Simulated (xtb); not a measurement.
**C3H6ClSi (SMILES C[Si]1(Cl)[CH]C1): GFN2-xTB (symmetry threshold 0.01)**

Wanted: vibrational wavenumbers of C3H6ClSi. 

Program for the calculation: xtb 6.7.1.

4 further runs of the same task are left out: 4 set aside as unsound or not needed.

## 1. The molecule

C3H6ClSi has 11 atoms, charge 0, and is taken as a doublet. As SMILES, `C[Si]1(Cl)[CH]C1`. Geometry: optimised at GFN2-xTB.

Bond lengths: C1–Si2 1.900 Å, Si2–Cl3 2.025 Å, Si2–C4 1.830 Å, Si2–C5 1.991 Å, C4–C5 1.474 Å, C1–H6 1.087 Å, C1–H7 1.086 Å, C1–H8 1.088 Å, C4–H9 1.083 Å, C5–H10 1.084 Å, C5–H11 1.082 Å. Some angles: C1–Si2–Cl3 109.2°, C1–Si2–C4 132.0°, C1–Si2–C5 121.0°, Cl3–Si2–C4 118.3°, Cl3–Si2–C5 112.7°, C4–Si2–C5 45.1°, Si2–C4–C5 73.2°, Si2–C5–C4 61.7°, Si2–C1–H6 110.8°, Si2–C1–H7 110.8°.

## 2. Vibrational wavenumbers at GFN2-xTB (symmetry threshold 0.01)

File .CHRG:

```
0
```

File .UHF:

```
1
```

File detailed.inp:

```
$symmetry
   desy=0.01
$end
```

File struc.xyz:

```xyz
11

C     -0.046930     1.645033    -0.694411
Si     0.510931     0.173764     0.370537
Cl     2.529239     0.198696     0.534053
C     -0.425915    -1.036063     1.374409
C     -0.211515    -1.653732     0.053279
H      0.163914     2.586153    -0.193394
H     -1.115619     1.601922    -0.881468
H      0.462507     1.666007    -1.655697
H     -1.448091    -0.894022     1.703097
H     -1.054591    -1.970756    -0.550107
H      0.636050    -2.316994    -0.060297
```

Launch:

```
$ xtb struc.xyz --hess -I detailed.inp -P 1 > run.log
```

The log of the run:

```text
* xtb version 6.7.1
   ID    Z sym.   atoms
    1    6 C      1, 4, 5
    2   14 Si     2
    3   17 Cl     3
    4    1 H      6-11

           -------------------------------------------------
          |                Calculation Setup                |
           -------------------------------------------------

          program call               : xtb struc.xyz --hess -I detailed.inp -P 1
          coordinate file            : struc.xyz
          omp threads                :                     1

           -------------------------------------------------
          |                 G F N 2 - x T B                 |
           -------------------------------------------------

      * Hamiltonian:
        H0-scaling (s, p, d)           1.850000    2.230000    2.230000
        zeta-weighting                 0.500000
      * Dispersion:
        s8                             2.700000
        a1                             0.520000
        a2                             5.000000
        s9                             5.000000
      * Repulsion:
        kExp                           1.500000    1.000000
        rExp                           1.000000
      * Coulomb:
        alpha                          2.000000
        third order                    shell-resolved
        anisotropic                    true
        a3                             3.000000
        a5                             4.000000
        cn-shift                       1.200000
        cn-exp                         4.000000
        max-rad                        5.000000

          ...................................................
          :                      SETUP                      :
          :.................................................:
          :  # basis functions                  38          :
          :  # atomic orbitals                  36          :
          :  # shells                           18          :
          :  # electrons                        29          :
          :  max. iterations                   250          :
          :  Hamiltonian                  GFN2-xTB          :
          :  restarted?                      false          :
          :  GBSA solvation                  false          :
          :  PC potential                    false          :
          :  electronic temp.          300.0000000     K    :
          :  accuracy                    1.0000000          :
          :  -> integral cutoff          0.2500000E+02      :
          :  -> integral neglect         0.1000000E-07      :
          :  -> SCF convergence          0.1000000E-05 Eh   :
          :  -> wf. convergence          0.1000000E-03 e    :
          :  Broyden damping             0.4000000          :
          :  net charge                          0          :
          :  unpaired electrons                  1          :
          ...................................................

 iter      E             dE          RMSdq      gap      omega  full diag
   1    -15.7085997 -0.157086E+02  0.541E+00    3.66       0.0  T
   2    -15.7212918 -0.126921E-01  0.424E+00    2.38       1.0  T
   3    -15.7879057 -0.666139E-01  0.259E+00    3.44       1.0  T
   4    -15.8237533 -0.358476E-01  0.116E+00    3.05       1.0  T
   5    -15.8239146 -0.161360E-03  0.601E-01    3.06       1.0  T
   6    -15.8248826 -0.968001E-03  0.456E-01    3.10       1.0  T
   7    -15.8254024 -0.519771E-03  0.126E-01    3.14       1.0  T
   8    -15.8254335 -0.311429E-04  0.327E-02    3.12       1.0  T
   9    -15.8254413 -0.778260E-05  0.154E-02    3.13       2.0  T
  10    -15.8254418 -0.476829E-06  0.101E-02    3.13       3.0  T
  11    -15.8254418 -0.121125E-07  0.869E-03    3.13       3.5  T
  12    -15.8254421 -0.282030E-06  0.259E-03    3.13      11.7  T
  13    -15.8254421 -0.301807E-07  0.173E-03    3.13      17.4  T
  14    -15.8254421  0.100111E-07  0.167E-03    3.13      18.1  T
  15    -15.8254421 -0.104396E-07  0.959E-04    3.13      31.4  T
  16    -15.8254421 -0.591358E-08  0.286E-04    3.13     105.3  T

   *** convergence criteria satisfied after 16 iterations ***

         #    Occupation            Energy/Eh            Energy/eV
      -------------------------------------------------------------
         1        2.0000           -1.0531704             -28.6582
       ...           ...                  ...                  ...
         9        2.0000           -0.4618044             -12.5663
        10        2.0000           -0.4462345             -12.1427
        11        2.0000           -0.4377309             -11.9113
        12        2.0000           -0.4364786             -11.8772
        13        2.0000           -0.4137229             -11.2580
        14        2.0000           -0.3709709             -10.0946
        15        1.0000           -0.3104726              -8.4484 (HOMO)
        16                         -0.1954222              -5.3177 (LUMO)
        17                         -0.1550351              -4.2187
        18                         -0.1320655              -3.5937
        19                         -0.0876055              -2.3839
        20                         -0.0335746              -0.9136
       ...                                ...                  ...
        36                          0.7731260              21.0378
      -------------------------------------------------------------
                  HL-Gap            0.1150504 Eh            3.1307 eV
             Fermi-level           -0.2968346 Eh           -8.0773 eV

 SCC (total)                   0 d,  0 h,  0 min,  0.015 sec
 SCC setup                      ...        0 min,  0.000 sec (  0.911%)
 Dispersion                     ...        0 min,  0.000 sec (  0.467%)
 classical contributions        ...        0 min,  0.000 sec (  0.222%)
 integral evaluation            ...        0 min,  0.002 sec ( 13.468%)
 iterations                     ...        0 min,  0.008 sec ( 56.070%)
 molecular gradient             ...        0 min,  0.004 sec ( 27.065%)
 printout                       ...        0 min,  0.000 sec (  1.695%)

         :::::::::::::::::::::::::::::::::::::::::::::::::::::
         ::                     SUMMARY                     ::
         :::::::::::::::::::::::::::::::::::::::::::::::::::::
         :: total energy             -15.656845485825 Eh    ::
         :: gradient norm              0.000025839028 Eh/a0 ::
         :: HOMO-LUMO gap              3.130681568398 eV    ::
         ::.................................................::
         :: SCC energy               -15.825427131666 Eh    ::
         :: -> isotropic ES            0.022391761869 Eh    ::
         :: -> anisotropic ES          0.001788801953 Eh    ::
         :: -> anisotropic XC          0.003886065966 Eh    ::
         :: -> dispersion             -0.006976831396 Eh    ::
         :: repulsion energy           0.168581645841 Eh    ::
         :: add. restraining           0.000000000000 Eh    ::
         :: total charge               0.000000000000 e     ::
         :::::::::::::::::::::::::::::::::::::::::::::::::::::

           -------------------------------------------------
          |                Numerical Hessian                |
           -------------------------------------------------
step length          :   0.00500
SCC accuracy         :   0.30000
Hessian scale factor :   1.00000
frozen atoms in %    :   0.00000    0
RMS gradient         :   0.00003
estimated CPU  time      0.01 min

writing file <hessian>.

 projected vibrational frequencies (cm⁻¹)
eigval :       -0.00    -0.00    -0.00    -0.00     0.00     0.00
eigval :       94.35   136.26   141.59   157.65   175.33   389.19
eigval :      477.81   654.93   716.59   751.73   827.69   835.22
eigval :      887.13   901.64   942.02  1156.92  1165.68  1366.88
eigval :     1445.12  1465.48  1472.90  3004.77  3015.87  3020.63
eigval :     3032.91  3037.90  3050.06
           -------------------------------------------------
          |                Property Printout                |
           -------------------------------------------------

    * Orbital Energies and Occupations

         #    Occupation            Energy/Eh            Energy/eV
      -------------------------------------------------------------
         1        2.0000           -1.0531707             -28.6582
       ...           ...                  ...                  ...
         3        2.0000           -0.5934375             -16.1483
         4        2.0000           -0.5594408             -15.2232
         5        2.0000           -0.5335496             -14.5186
         6        2.0000           -0.4887589             -13.2998
         7        2.0000           -0.4871755             -13.2567
         8        2.0000           -0.4863019             -13.2329
         9        2.0000           -0.4618036             -12.5663
        10        2.0000           -0.4462340             -12.1426
        11        2.0000           -0.4377309             -11.9113
        12        2.0000           -0.4364785             -11.8772
        13        2.0000           -0.4137221             -11.2580
        14        2.0000           -0.3709693             -10.0946
        15        1.0000           -0.3104706              -8.4483 (HOMO)
        16                         -0.1954194              -5.3176 (LUMO)
        17                         -0.1550328              -4.2187
        18                         -0.1320629              -3.5936
        19                         -0.0876028              -2.3838
        20                         -0.0335718              -0.9135
        21                          0.0188155               0.5120
        22                          0.0246635               0.6711
        23                          0.0259838               0.7071
        24                          0.0367213               0.9992
        25                          0.0378881               1.0310
        26                          0.0979165               2.6644
       ...                                ...                  ...
        36                          0.7731289              21.0379
      -------------------------------------------------------------
                  HL-Gap            0.1150513 Eh            3.1307 eV
             Fermi-level           -0.2968325 Eh           -8.0772 eV

     #   Z          covCN         q      C6AA      α(0)
     1   6 C        3.649    -0.191    24.625     7.129
     2  14 Si       3.414     0.489   105.859    20.189
     3  17 Cl       0.804    -0.245   106.822    15.811
     4   6 C        2.786    -0.169    32.387     9.322
     5   6 C        3.682    -0.120    23.032     6.872
     6   1 H        0.925     0.046     2.364     2.405
     7   1 H        0.925     0.044     2.401     2.423
     8   1 H        0.925     0.062     2.180     2.309
     9   1 H        0.925     0.031     2.577     2.510
    10   1 H        0.925     0.017     2.784     2.609
    11   1 H        0.925     0.038     2.474     2.460

 Mol. C6AA /au·bohr⁶  :       2043.175803
 Mol. C8AA /au·bohr⁸  :      71569.682845
 Mol. α(0) /au        :         74.038365

Wiberg/Mayer (AO) data.
largest (>0.10) Wiberg bond orders for each atom

 ---------------------------------------------------------------------------
     #   Z sym  total        # sym  WBO       # sym  WBO       # sym  WBO
 ---------------------------------------------------------------------------
     1   6 C    3.990 --     7 H    0.990     6 H    0.985     8 H    0.973
                             2 Si   0.877
     2  14 Si   3.800 --     4 C    1.161     3 Cl   1.034     1 C    0.877
                             5 C    0.669
     3  17 Cl   1.201 --     2 Si   1.034
     4   6 C    3.527 --     5 C    1.245     2 Si   1.161     9 H    0.973
     5   6 C    3.944 --     4 C    1.245    10 H    0.979    11 H    0.970
                             2 Si   0.669
     6   1 H    0.998 --     1 C    0.985
     7   1 H    0.998 --     1 C    0.990
     8   1 H    0.996 --     1 C    0.973
Molecule has no symmetry elements
It seems to be the C1 point group
     9   1 H    0.999 --     4 C    0.973
    10   1 H    1.000 --     5 C    0.979
    11   1 H    0.998 --     5 C    0.970
 ---------------------------------------------------------------------------

Topologies differ in total number of bonds
Writing topology from bond orders to xtbtopo.mol

molecular dipole:
                 x           y           z       tot (Debye)
 q only:       -0.595       0.455      -0.312
   full:       -0.582       0.530      -0.705       2.685
molecular quadrupole (traceless):
                xx          xy          yy          xz          yz          zz
 q only:       -4.237      -0.936       2.070      -1.167       1.057       2.167
  q+dip:       -2.359      -0.551       2.382      -1.495       1.441      -0.023
   full:       -2.218      -0.723       2.940      -0.946       2.342      -0.721

           -------------------------------------------------
          |               Frequency Printout                |
           -------------------------------------------------
 projected vibrational frequencies (cm⁻¹)
eigval :       -0.00    -0.00    -0.00    -0.00     0.00     0.00
eigval :       94.35   136.26   141.59   157.65   175.33   389.19
eigval :      477.81   654.93   716.59   751.73   827.69   835.22
eigval :      887.13   901.64   942.02  1156.92  1165.68  1366.88
eigval :     1445.12  1465.48  1472.90  3004.77  3015.87  3020.63
eigval :     3032.91  3037.90  3050.06
 reduced masses (amu)
   1: 20.35   2: 27.31   3: 17.49   4: 13.06   5: 24.37   6: 20.39   7:  1.65   8: 12.55
   9: 20.71  10: 16.52  11: 16.29  12: 16.06  13: 24.51  14:  4.47  15: 11.42  16:  4.28
  17:  3.68  18:  5.20  19: 13.49  20:  4.40  21:  3.54  22: 10.83  23:  5.06  24:  3.03
  25:  2.41  26:  1.59  27:  1.59  28:  1.81  29:  1.76  30:  1.79  31:  1.78  32:  1.71
  33:  1.73
 IR intensities (km·mol⁻¹)
   1:  0.08   2:  0.38   3:  1.09   4:  1.12   5:  0.51   6:  0.42   7:  0.08   8:  0.99
   9:  9.66  10:  2.44  11: 15.57  12:  5.97  13: 64.46  14: 40.22  15:119.43  16: 34.73
  17: 45.71  18: 86.61  19:105.84  20: 27.55  21:  9.22  22: 58.34  23:  4.11  24: 16.46
  25:  2.01  26:  2.74  27:  1.69  28: 49.85  29:  5.98  30: 72.43  31: 37.63  32: 11.67
  33: 22.85
 Raman intensities (Ä⁴*amu⁻¹)
   1:  0.00   2:  0.00   3:  0.00   4:  0.00   5:  0.00   6:  0.00   7:  0.00   8:  0.00
   9:  0.00  10:  0.00  11:  0.00  12:  0.00  13:  0.00  14:  0.00  15:  0.00  16:  0.00
  17:  0.00  18:  0.00  19:  0.00  20:  0.00  21:  0.00  22:  0.00  23:  0.00  24:  0.00
  25:  0.00  26:  0.00  27:  0.00  28:  0.00  29:  0.00  30:  0.00  31:  0.00  32:  0.00
  33:  0.00
 output can be read by thermo (or use thermo option).
 writing <g98.out> molden fake output.
 recommended (thermochemical) frequency scaling factor: 1.0
           -------------------------------------------------
          |             Thermodynamic Functions             |
           -------------------------------------------------

c1  symmetry found (for desy threshold:  0.10E-01) used in thermo

          ...................................................
          :                      SETUP                      :
          :.................................................:
          :  # frequencies                          27      :
          :  # imaginary freq.                       0      :
          :  linear?                             false      :
          :  only rotor calc.                    false      :
          :  symmetry                               c1      :
          :  rotational number                       1      :
          :  scaling factor                  1.0000000      :
          :  rotor cutoff                   50.0000000 cm⁻¹ :
          :  imag. cutoff                  -20.0000000 cm⁻¹ :
          :.................................................:

    mode    ω/cm⁻¹     T·S(HO)/kcal·mol⁻¹    T·S(FR)/kcal·mol⁻¹   T·S(vib)
   ------------------------------------------------------------------------
       1     94.35    -1.06377 ( 92.69%)    -0.86819 (  7.31%)    -1.04947
       2    136.26    -0.85144 ( 98.22%)    -0.75937 (  1.78%)    -0.84980
       3    141.59    -0.82952 ( 98.47%)    -0.74801 (  1.53%)    -0.82828
       4    157.65    -0.76856 ( 99.00%)    -0.71620 (  1.00%)    -0.76803
       5    175.33    -0.70887 ( 99.34%)    -0.68473 (  0.66%)    -0.70872
   ------------------------------------------------------------------------

   temp. (K)  partition function   enthalpy   heat capacity  entropy
                                   cal/mol     cal/K/mol   cal/K/mol   J/K/mol
 298.15  VIB   59.6                 2858.735     18.177     17.652
         ROT  0.199E+06              888.752      2.981     27.227
         INT  0.119E+08             3747.487     21.158     44.880
         TR   0.105E+28             1481.254      4.968     39.863
         TOT                        5228.7409    26.1262    84.7425   354.5626

       T/K    H(0)-H(T)+PV         H(T)/Eh          T*S/Eh         G(T)/Eh
   ------------------------------------------------------------------------
    298.15    0.833253E-02    0.865289E-01    0.402639E-01    0.462650E-01
   ------------------------------------------------------------------------

         :::::::::::::::::::::::::::::::::::::::::::::::::::::
         ::                  THERMODYNAMIC                  ::
         :::::::::::::::::::::::::::::::::::::::::::::::::::::
         :: total free energy         -15.610580451204 Eh   ::
         ::.................................................::
         :: total energy              -15.656845486242 Eh   ::
         :: zero point energy           0.078196404400 Eh   ::
         :: G(RRHO) w/o ZPVE           -0.031931369361 Eh   ::
         :: G(RRHO) contrib.            0.046265035038 Eh   ::
         :::::::::::::::::::::::::::::::::::::::::::::::::::::

           -------------------------------------------------
          | TOTAL ENERGY              -15.656845486242 Eh   |
          | TOTAL ENTHALPY            -15.570316552802 Eh   |
          | TOTAL FREE ENERGY         -15.610580451204 Eh   |
          | GRADIENT NORM               0.000026628343 Eh/α |
          | HOMO-LUMO GAP               3.130704452537 eV   |
           -------------------------------------------------

------------------------------------------------------------------------
------------------------------------------------------------------------
 total:
 * wall-time:     0 d,  0 h,  0 min,  0.751 sec
 *  cpu-time:     0 d,  0 h,  0 min,  0.751 sec
 * ratio c/w:     1.000 speedup
 SCF:
 * wall-time:     0 d,  0 h,  0 min,  0.015 sec
 *  cpu-time:     0 d,  0 h,  0 min,  0.015 sec
 * ratio c/w:     1.000 speedup
 analytical hessian:
 * wall-time:     0 d,  0 h,  0 min,  0.719 sec
 *  cpu-time:     0 d,  0 h,  0 min,  0.719 sec
 * ratio c/w:     1.000 speedup
```

Standard error:

```text
normal termination of xtb
```

Run time: 0.79 s. Hardware: 1 thread of Intel Xeon at 2.70GHz, shared host.

## 3. Outcome

At GFN2-xTB (symmetry threshold 0.01):

| quantity | value |
| --- | --- |
| total energy | -15.65685 Eh |
| dipole moment | 2.69 D |
| HOMO energy (partly filled) | -8.45 eV |
| LUMO energy | -5.32 eV |
| dispersion energy | -18.32 kJ/mol |
| mean polarisability (D4 model) | 74.0 bohr³ |
| lowest harmonic wavenumber | 94 cm⁻¹ |
| highest harmonic wavenumber | 3050 cm⁻¹ |
| zero-point energy | 205.3 kJ/mol |

**Reading.** All 27 modes are real, so the shape is a minimum at this level. Mulliken charges run from -0.25 on Cl3 to +0.49 on Si2.
